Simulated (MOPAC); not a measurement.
# BH2S2Br (SMILES SB(S)Br): MNDO

What is the vertical ionisation energy of BH2S2Br at MNDO? 

The calculation is run with MOPAC 23.2.5.

3 further runs of the same task are left out: 3 set aside as unsound or not needed.

### 1 The system as given

BH2S2Br: 6 atoms, total charge 0, spin state singlet. As SMILES, `SB(S)Br`. The shape was relaxed beforehand at MNDO. This is one conformer, not always the lowest.

Bond lengths: S1–B2 1.693 Å, B2–S3 1.687 Å, B2–Br4 1.886 Å, S1–H5 1.304 Å, S3–H6 1.306 Å. Angles: S1–B2–S3 124.5°, S1–B2–Br4 120.6°, S3–B2–Br4 115.0°, B2–S1–H5 105.2°, B2–S3–H6 103.7°.

### 2 Vibrational wavenumbers at MNDO

job.mop reads:

```
MNDO THERMO FORCE SINGLET AUX(PRECISION=6) T=10M THREADS=1
MNDO frequencies
SB(S)Br
S     -0.229415 +1     1.300894 +1    -0.455941 +1
B     -0.088261 +1    -0.322215 +1     0.003730 +1
S      1.163962 +1    -0.941410 +1     0.950164 +1
Br    -1.377482 +1    -1.587645 +1    -0.538136 +1
H     -1.318607 +1     1.361162 +1    -1.170248 +1
H      1.912263 +1     0.101031 +1     1.194878 +1
```

Command:

```sh
mopac job.mop
```

job.out:

```text
MOPAC v23.2.5
MNDO CALCULATION RESULTS

 *  MNDO       - The MNDO Hamiltonian to be used
 *  SINGLET    - SPIN STATE DEFINED AS A SINGLET
 *  FORCE      - FORCE CALCULATION SPECIFIED
 *  THREADS=1  - MULTI-THREADING NOT USED
 *  AUX        - OUTPUT AUXILIARY INFORMATION
 *  THERMO     - THERMODYNAMIC QUANTITIES TO BE CALCULATED
MNDO THERMO FORCE SINGLET AUX(PRECISION=6) T=10M THREADS=1
 MNDO frequencies
 SB(S)Br
   ATOM   CHEMICAL          X               Y               Z
  NUMBER   SYMBOL      (ANGSTROMS)     (ANGSTROMS)     (ANGSTROMS)

     1       S         -0.22941500  *   1.30089400  *  -0.45594100  *
     2       B         -0.08826100  *  -0.32221500  *   0.00373000  *
     3       S          1.16396200  *  -0.94141000  *   0.95016400  *
     4      Br         -1.37748200  *  -1.58764500  *  -0.53813600  *
     5       H         -1.31860700  *   1.36116200  *  -1.17024800  *
     6       H          1.91226300  *   0.10103100  *   1.19487800  *

          CARTESIAN COORDINATES

    NO.       ATOM           X           Y           Z

     1         S         -0.2294      1.3009     -0.4559
     2         B         -0.0883     -0.3222      0.0037
     3         S          1.1640     -0.9414      0.9502
     4        Br         -1.3775     -1.5876     -0.5381
     5         H         -1.3186      1.3612     -1.1702
     6         H          1.9123      0.1010      1.1949

           Empirical Formula: H2 S2 B Br  =     6 atoms

      MOLECULAR POINT GROUP   :   Cs

 SINGLET STATE CALCULATION

      RHF CALCULATION, NO. OF DOUBLY OCCUPIED LEVELS = 12

          HEAT OF FORMATION =     -44.593954 KCALS/MOLE

          CARTESIAN COORDINATE DERIVATIVES

   NUMBER  ATOM         X            Y            Z

     1       S     -0.004912     0.008936    -0.000698
     2       B     -0.002438    -0.002706    -0.004635
     3       S     -0.014708    -0.011812     0.000455
     4      Br      0.008184    -0.004771     0.001588
     5       H      0.011076     0.005479     0.001610
     6       H      0.002798     0.004874     0.001680

 DIPOLE           X         Y         Z       TOTAL
 POINT-CHG.    -0.747     1.949    -0.000     2.087
 HYBRID        -0.688    -1.532     0.000     1.679
 SUM           -1.436     0.417     0.000     1.495

          GRADIENT NORM =   0.02788

          MOLECULAR WEIGHT =  156.85

          ROTATIONAL CONSTANTS IN CM(-1)

          A =    0.11200157   B =    0.06322002   C =    0.04041021

           PRINCIPAL MOMENTS OF INERTIA IN UNITS OF 10**(-40)*GRAM-CM**2

          A =      249.9318   B =      442.7831   C =      692.7148

          ORIENTATION OF MOLECULE IN FORCE CALCULATION

    NO.       ATOM         X         Y         Z

     1          S      -2.0179    0.5360   -0.0000
     2          B      -0.3250    0.5360   -0.0000
     3          S       0.6301    1.9270   -0.0000
     4         Br       0.6336   -1.0882    0.0000
     5          H      -2.3605   -0.7221    0.0001
     6          H      -0.2406    2.9009    0.0001

    FIRST DERIVATIVES WILL BE USED IN THE CALCULATION OF SECOND DERIVATIVES

          ESTIMATED TIME TO COMPLETE CALCULATION =        0.28 SECONDS

    FOR POINT-GROUP Cs   THERE ARE   2 UNIQUE SYMMETRY FUNCTIONS.

 STEP:   1 TIME =     0.01 SECS, INTEGRAL =      0.01 TIME LEFT:    599.98
 STEP:   2 TIME =     0.00 SECS, INTEGRAL =      0.01 TIME LEFT:    599.98
 STEP:   3 TIME =     0.00 SECS, INTEGRAL =      0.01 TIME LEFT:    599.98
 STEP:   4 TIME =     0.01 SECS, INTEGRAL =      0.02 TIME LEFT:    599.98
 STEP:   5 TIME =     0.00 SECS, INTEGRAL =      0.02 TIME LEFT:    599.98
 STEP:   6 TIME =     0.00 SECS, INTEGRAL =      0.02 TIME LEFT:    599.98
 STEP:   7 TIME =     0.01 SECS, INTEGRAL =      0.02 TIME LEFT:    599.97
 STEP:   8 TIME =     0.00 SECS, INTEGRAL =      0.02 TIME LEFT:    599.97
 STEP:   9 TIME =     0.00 SECS, INTEGRAL =      0.02 TIME LEFT:    599.97
 STEP:  10 TIME =     0.01 SECS, INTEGRAL =      0.03 TIME LEFT:    599.96
 STEP:  11 TIME =     0.00 SECS, INTEGRAL =      0.03 TIME LEFT:    599.96
 STEP:  12 TIME =     0.00 SECS, INTEGRAL =      0.03 TIME LEFT:    599.96
 STEP:  13 TIME =     0.00 SECS, INTEGRAL =      0.03 TIME LEFT:    599.96
 STEP:  14 TIME =     0.00 SECS, INTEGRAL =      0.03 TIME LEFT:    599.96
 STEP:  15 TIME =     0.00 SECS, INTEGRAL =      0.03 TIME LEFT:    599.96
 STEP:  16 TIME =     0.01 SECS, INTEGRAL =      0.04 TIME LEFT:    599.95
 STEP:  17 TIME =     0.00 SECS, INTEGRAL =      0.04 TIME LEFT:    599.95
 STEP:  18 TIME =     0.00 SECS, INTEGRAL =      0.04 TIME LEFT:    599.95

(To convert to Hartree/Bohr^2, multiply by (10^(-21) x N x a0^2)/(4.184 x 627.51) =  0.0642)

           FORCE MATRIX IN MILLIDYNES/ANGSTROM

                  S  1       B  2       S  3      Br  4       H  5       H  6
 ------------------------------------------------------------------------------
     S    1   7.956723
     B    2   4.185393   9.444838
     S    3   0.661564   4.312936   7.922915
    Br    4   0.544030   3.227124   0.504907   4.054517
     H    5   5.053530   0.436115   0.093903   0.032227   5.133247
     H    6   0.021680   0.412371   4.999469   0.089301   0.008276   5.092822

          HEAT OF FORMATION =     -44.593954 KCALS/MOLE

          ZERO POINT ENERGY      17.178 KCAL/MOL

           NORMAL COORDINATE ANALYSIS (Total motion = 1 Angstrom)

   Root No.       1         2         3         4         5         6         7         8

                 1 A'      2 A'      1 A"      2 A"      3 A"      3 A'      4 A'      5 A'

                 198.2     217.6     367.4     392.6     440.6     473.8     839.9     878.2

   x  S    1    0.1375   -0.0127    0.0000   -0.0000    0.0000    0.2099    0.0133   -0.0248
   y  S    1   -0.0394    0.1625   -0.0000    0.0000   -0.0000    0.0116    0.0156    0.0150
   z  S    1    0.0000   -0.0000   -0.0282    0.0042   -0.0555    0.0000   -0.0000   -0.0000
   x  B    2    0.1336   -0.0087   -0.0000   -0.0000   -0.0000    0.0652   -0.0452    0.0313
   y  B    2    0.0465   -0.0771    0.0000    0.0000    0.0000   -0.1218    0.0867    0.0122
   z  B    2    0.0000    0.0000    0.0192    0.0014    0.5232    0.0000   -0.0000   -0.0000
   x  S    3   -0.0582   -0.1229    0.0000    0.0000    0.0000   -0.1133   -0.0334    0.0134
   y  S    3    0.1935    0.0026   -0.0000   -0.0000   -0.0000   -0.1552   -0.0235   -0.0080
[... 6 lines of this table left out ...]
   z  H    5    0.0000   -0.0000    0.6396   -0.3110   -0.1856   -0.0000    0.0000    0.0000
   x  H    6   -0.2417   -0.2111   -0.0000   -0.0000    0.0000   -0.2020    0.2646   -0.3704
   y  H    6    0.0305   -0.0752    0.0000    0.0000   -0.0000   -0.2295    0.2411   -0.3418
   z  H    6   -0.0000   -0.0000    0.3077    0.6498   -0.1568    0.0000   -0.0000    0.0000

   Root No.       9        10        11        12

                 6 A'      7 A'      8 A'      9 A'

                1088.8    1173.8    2966.6    2978.7

   x  S    1    0.0366   -0.0654   -0.0001   -0.0074
   y  S    1   -0.0135   -0.0111    0.0000   -0.0291
   z  S    1    0.0000    0.0000    0.0000    0.0000
   x  B    2   -0.1159    0.3704   -0.0006   -0.0031
   y  B    2    0.2070    0.2042   -0.0032   -0.0010
   z  B    2   -0.0000   -0.0000    0.0000    0.0000
   x  S    3    0.0027   -0.0507    0.0203    0.0003
   y  S    3   -0.0224   -0.0625   -0.0219    0.0001
[... 6 lines of this table left out ...]
   z  H    5   -0.0000   -0.0000    0.0000   -0.0000
   x  H    6   -0.2611    0.1140   -0.6343   -0.0009
   y  H    6   -0.2422    0.0975    0.7280    0.0005
   z  H    6    0.0000   -0.0000   -0.0000    0.0000

           MASS-WEIGHTED COORDINATE ANALYSIS (NORMAL COORDINATES)

   Root No.       1         2         3         4         5         6         7         8

                 1 A'      2 A'      1 A"      2 A"      3 A"      3 A'      4 A'      5 A'

                 198.2     217.6     367.4     392.6     440.6     473.8     839.9     878.2

   x  S    1    0.4623   -0.0494    0.0000   -0.0000    0.0000    0.6323    0.1028   -0.2027
   y  S    1   -0.1326    0.6310   -0.0000    0.0000   -0.0000    0.0348    0.1212    0.1231
   z  S    1    0.0000   -0.0000   -0.2179    0.0318   -0.1740    0.0000   -0.0000   -0.0000
   x  B    2    0.2608   -0.0196   -0.0000   -0.0000   -0.0000    0.1140   -0.2032    0.1488
   y  B    2    0.0907   -0.1738    0.0000    0.0000    0.0000   -0.2131    0.3902    0.0580
   z  B    2    0.0000    0.0000    0.0860    0.0063    0.9527    0.0000   -0.0000   -0.0000
   x  S    3   -0.1957   -0.4772    0.0000    0.0000    0.0000   -0.3414   -0.2591    0.1097
   y  S    3    0.6505    0.0102   -0.0000   -0.0000   -0.0000   -0.4674   -0.1825   -0.0659
[... 6 lines of this table left out ...]
   z  H    5    0.0000   -0.0000    0.8755   -0.4204   -0.1032   -0.0000    0.0000    0.0000
   x  H    6   -0.1441   -0.1453   -0.0000   -0.0000    0.0000   -0.1079    0.3634   -0.5378
   y  H    6    0.0182   -0.0518    0.0000    0.0000   -0.0000   -0.1225    0.3312   -0.4963
   z  H    6   -0.0000   -0.0000    0.4212    0.8784   -0.0872    0.0000   -0.0000    0.0000

   Root No.       9        10        11        12

                 6 A'      7 A'      8 A'      9 A'

                1088.8    1173.8    2966.6    2978.7

   x  S    1    0.2155   -0.2400   -0.0004   -0.0428
   y  S    1   -0.0794   -0.0407    0.0001   -0.1672
   z  S    1    0.0000    0.0000    0.0000    0.0000
   x  B    2   -0.3957    0.7887   -0.0021   -0.0105
   y  B    2    0.7068    0.4349   -0.0107   -0.0032
   z  B    2   -0.0000   -0.0000    0.0000    0.0000
   x  S    3    0.0156   -0.1860    0.1168    0.0015
   y  S    3   -0.1316   -0.2291   -0.1263    0.0009
[... 6 lines of this table left out ...]
   z  H    5   -0.0000   -0.0000    0.0000   -0.0000
   x  H    6   -0.2723    0.0742   -0.6471   -0.0009
   y  H    6   -0.2526    0.0634    0.7427    0.0005
   z  H    6    0.0000   -0.0000   -0.0000    0.0000

          DESCRIPTION OF VIBRATIONS

 VIBRATION          1    1A'         ATOM PAIR     ENERGY CONTRIBUTION    RADIAL
 FREQUENCY           198.21         S 1 -- S 3         +23.8% (229.7%)      4.6%
 TRANSITION DIPOLE   0.2047         B 2 -- S 3         +19.7% (209.3%)      7.9%
 TRAVEL (Ang.)       0.1703         S 3 -- Br4         +18.8% (204.2%)     99.6%
 REDUCED MASS       11.7250         B 2 -- Br4         +10.3% (151.5%)      3.2%
 EFFECTIVE MASS    109.8811
 FORCE CONSTANT      0.2714

 VIBRATION          2    2A'         ATOM PAIR     ENERGY CONTRIBUTION    RADIAL
 FREQUENCY           217.61         S 1 -- S 3         +26.8% (199.6%)     78.4%
 TRANSITION DIPOLE   0.4366         S 1 -- B 2         +22.6% (183.4%)      0.1%
 TRAVEL (Ang.)       0.1576         S 1 -- Br4         +20.8% (175.7%)     66.8%
 REDUCED MASS       12.4827         S 3 -- Br4         +11.8% (132.2%)     15.5%
 EFFECTIVE MASS    123.3256
 FORCE CONSTANT      0.3483

 VIBRATION          3    1A"         ATOM PAIR     ENERGY CONTRIBUTION    RADIAL
 FREQUENCY           367.41         S 1 -- H 5         +76.8% ( 91.0%)      0.0%
 TRANSITION DIPOLE   0.5934         S 3 -- H 6         +18.1% ( 44.1%)      0.0%
 TRAVEL (Ang.)       0.5132         S 1 -- B 2          +2.2% ( 15.4%)      0.0%
 REDUCED MASS        0.6968         B 2 -- S 3          +1.0% ( 10.5%)      0.0%
 EFFECTIVE MASS      1.7951
 FORCE CONSTANT      0.0554

 VIBRATION          4    2A"         ATOM PAIR     ENERGY CONTRIBUTION    RADIAL
 FREQUENCY           392.64         S 3 -- H 6         +82.4% ( 89.2%)      0.0%
 TRANSITION DIPOLE   0.1455         S 1 -- H 5         +16.2% ( 39.6%)      0.0%
 TRAVEL (Ang.)       0.4944         B 2 -- S 3          +0.5% (  6.9%)      0.0%
 REDUCED MASS        0.7026         S 3 -- Br4          +0.4% (  6.3%)      0.0%
 EFFECTIVE MASS      1.5977
 FORCE CONSTANT      0.0638

 VIBRATION          5    3A"         ATOM PAIR     ENERGY CONTRIBUTION    RADIAL
 FREQUENCY           440.58         B 2 -- S 3         +33.6% ( 94.4%)      0.0%
 TRANSITION DIPOLE   0.2017         S 1 -- B 2         +33.6% ( 94.3%)      0.0%
 TRAVEL (Ang.)       0.1305         B 2 -- Br4         +32.0% ( 92.1%)      0.0%
 REDUCED MASS        8.9806         S 1 -- S 3          +0.2% (  7.9%)      0.0%
 EFFECTIVE MASS     12.0779
 FORCE CONSTANT      1.0271

 VIBRATION          6    3A'         ATOM PAIR     ENERGY CONTRIBUTION    RADIAL
 FREQUENCY           473.81         S 1 -- S 3         +22.9% (102.1%)    100.0%
 TRANSITION DIPOLE   1.0229         S 1 -- Br4         +13.6% ( 78.6%)     96.8%
 TRAVEL (Ang.)       0.1122         S 3 -- Br4         +11.4% ( 72.0%)     97.7%
 REDUCED MASS       11.3145         S 1 -- B 2         +10.9% ( 70.3%)     81.4%
 EFFECTIVE MASS     38.8954         S 1 -- H 5         +10.6% ( 69.4%)      7.0%
 FORCE CONSTANT      1.4966         B 2 -- S 3         +10.5% ( 69.2%)     80.3%
                            B 2 -- Br4         +10.5% ( 69.1%)    100.0%

 VIBRATION          7    4A'         ATOM PAIR     ENERGY CONTRIBUTION    RADIAL
 FREQUENCY           839.93         S 1 -- H 5         +25.7% ( 69.3%)      4.5%
 TRANSITION DIPOLE   0.8170         S 3 -- H 6         +19.1% ( 59.8%)      0.2%
 TRAVEL (Ang.)       0.2812         B 2 -- S 3         +18.6% ( 59.0%)     76.6%
 REDUCED MASS        1.0155         B 2 -- Br4         +15.5% ( 53.8%)     99.7%
 EFFECTIVE MASS      7.3870         S 1 -- B 2         +15.3% ( 53.4%)     56.4%
 FORCE CONSTANT      0.4221

 VIBRATION          8    5A'         ATOM PAIR     ENERGY CONTRIBUTION    RADIAL
 FREQUENCY           878.22         S 3 -- H 6         +47.0% ( 75.6%)      2.0%
 TRANSITION DIPOLE   0.4610         S 1 -- H 5         +35.6% ( 65.8%)      0.5%
 TRAVEL (Ang.)       0.3766         S 1 -- B 2          +6.9% ( 28.9%)     96.7%
 REDUCED MASS        0.5413         B 2 -- S 3          +3.4% ( 20.3%)     91.5%
 EFFECTIVE MASS      2.8026
 FORCE CONSTANT      0.2460

 VIBRATION          9    6A'         ATOM PAIR     ENERGY CONTRIBUTION    RADIAL
 FREQUENCY          1088.80         S 1 -- B 2         +30.9% ( 77.0%)     37.7%
 TRANSITION DIPOLE   1.5718         B 2 -- Br4         +28.5% ( 74.0%)    100.0%
 TRAVEL (Ang.)       0.1135         B 2 -- S 3         +28.4% ( 73.8%)     24.1%
 REDUCED MASS        4.8076         S 1 -- H 5          +5.5% ( 32.4%)      0.1%
 EFFECTIVE MASS      9.5768
 FORCE CONSTANT      3.3579

 VIBRATION         10    7A'         ATOM PAIR     ENERGY CONTRIBUTION    RADIAL
 FREQUENCY          1173.76         B 2 -- S 3         +34.5% ( 91.0%)     86.9%
 TRANSITION DIPOLE   3.6017         S 1 -- B 2         +32.7% ( 88.6%)     82.4%
 TRAVEL (Ang.)       0.0877         B 2 -- Br4         +28.0% ( 82.0%)      0.1%
 REDUCED MASS        7.4708         S 1 -- S 3          +1.2% ( 16.8%)      4.1%
 EFFECTIVE MASS     12.7538
 FORCE CONSTANT      6.0642

 VIBRATION         11    8A'         ATOM PAIR     ENERGY CONTRIBUTION    RADIAL
 FREQUENCY          2966.61         S 3 -- H 6         +99.7% (100.0%)    100.0%
 TRANSITION DIPOLE   0.1290         S 3 -- Br4          +0.1% (  3.2%)     54.1%
 TRAVEL (Ang.)       0.1525         S 1 -- S 3          +0.1% (  3.2%)      6.8%
 REDUCED MASS        0.9770         B 2 -- S 3          +0.1% (  3.2%)      2.8%
 EFFECTIVE MASS      1.3075
 FORCE CONSTANT      5.0658

 VIBRATION         12    9A'         ATOM PAIR     ENERGY CONTRIBUTION    RADIAL
 FREQUENCY          2978.72         S 1 -- H 5         +99.7% (100.0%)    100.0%
 TRANSITION DIPOLE   0.2189         S 1 -- S 3          +0.1% (  3.3%)     45.6%
 TRAVEL (Ang.)       0.1522         S 1 -- Br4          +0.1% (  3.3%)      8.7%
 REDUCED MASS        0.9770         S 1 -- B 2          +0.1% (  3.2%)      3.7%
 EFFECTIVE MASS      1.3102
 FORCE CONSTANT      5.1072

      SYMMETRY NUMBER FOR POINT-GROUP Cs  =  1

          SYSTEM IS A GROUND STATE

 SB(S)Br
 MNDO frequencies

          MOLECULE IS NOT LINEAR

          THERE ARE 12 GENUINE VIBRATIONS IN THIS SYSTEM
          THIS THERMODYNAMICS CALCULATION IS LIMITED TO
          MOLECULES WHICH HAVE NO INTERNAL ROTATIONS

                    CALCULATED THERMODYNAMIC PROPERTIES
                                          *
   TEMP. (K)   PARTITION FUNCTION   H.O.F.    ENTHALPY  HEAT CAPACITY ENTROPY
                                   KCAL/MOL   CAL/MOLE    CAL/K/MOL  CAL/K/MOL

 298.00  VIB.     0.4656D+01                  1531.5415    10.9978     8.1962
         ROT.     0.3123D+06                   888.2803     2.9808    28.1226
         INT.     0.1454D+07                  2419.8218    13.9786    36.3188
         TRA.     0.1899D+28                  1480.4672     4.9680    41.0575
         TOT.                      -44.594    3900.2889    18.9466    77.3763

 200.00  VIB.     0.2066D+01                   608.7326     7.6436     4.4856
         ROT.     0.1717D+06                   596.1613     2.9808    26.9339
         INT.     0.3548D+06                  1204.8939    10.6244    31.4195
         TRA.     0.1044D+28                   993.6021     4.9680    39.0764
[... 117 lines of this table left out ...]
         ROT.     0.4857D+06                  1192.3226     2.9808    29.0001
         INT.     0.5531D+07                  3978.8870    16.4443    40.8005
         TRA.     0.2953D+28                  1987.2043     4.9680    42.5199
         TOT.                      -42.528    5966.0913    21.4123    83.3204

   *: NOTE: HEATS OF FORMATION ARE RELATIVE TO THE
            ELEMENTS IN THEIR STANDARD STATE AT 298K
              (=  Standard Enthalpy of Formation).

            Hvib:  Zero-point energy is not included.
                   frequencies of less than zero cm-1 are not included.
            Hrot = (3/2)RT
            Htra = (3/2)RT + pV = (5/2)RT

            Heat capacity is Cp, not Cv

           FORCE CONSTANT IN CARTESIAN COORDINATES (Millidynes/A)

    ATOM   CHEMICAL       X               Y               Z
   NUMBER   SYMBOL  FORCE CONSTANT  FORCE CONSTANT  FORCE CONSTANT

      1       S        5.441392        5.660632        0.235783
      2       B        6.977260        6.215628        1.128571
      3       S        4.968895        6.151865        0.259580
      4      Br        1.316500        3.082905        0.130321
      5       H        0.810276        4.757305        0.078894
      6       H        2.435523        3.091723        0.085756

 *                    *
 * JOB ENDED NORMALLY *
 *                    *

 TOTAL JOB TIME:             0.06 SECONDS

 == MOPAC DONE ==
```

Run time: 0.08 s. Hardware: 1 thread of AMD EPYC 9R45 (Zen 5), shared host.

(Continued in part 2 of 2.)
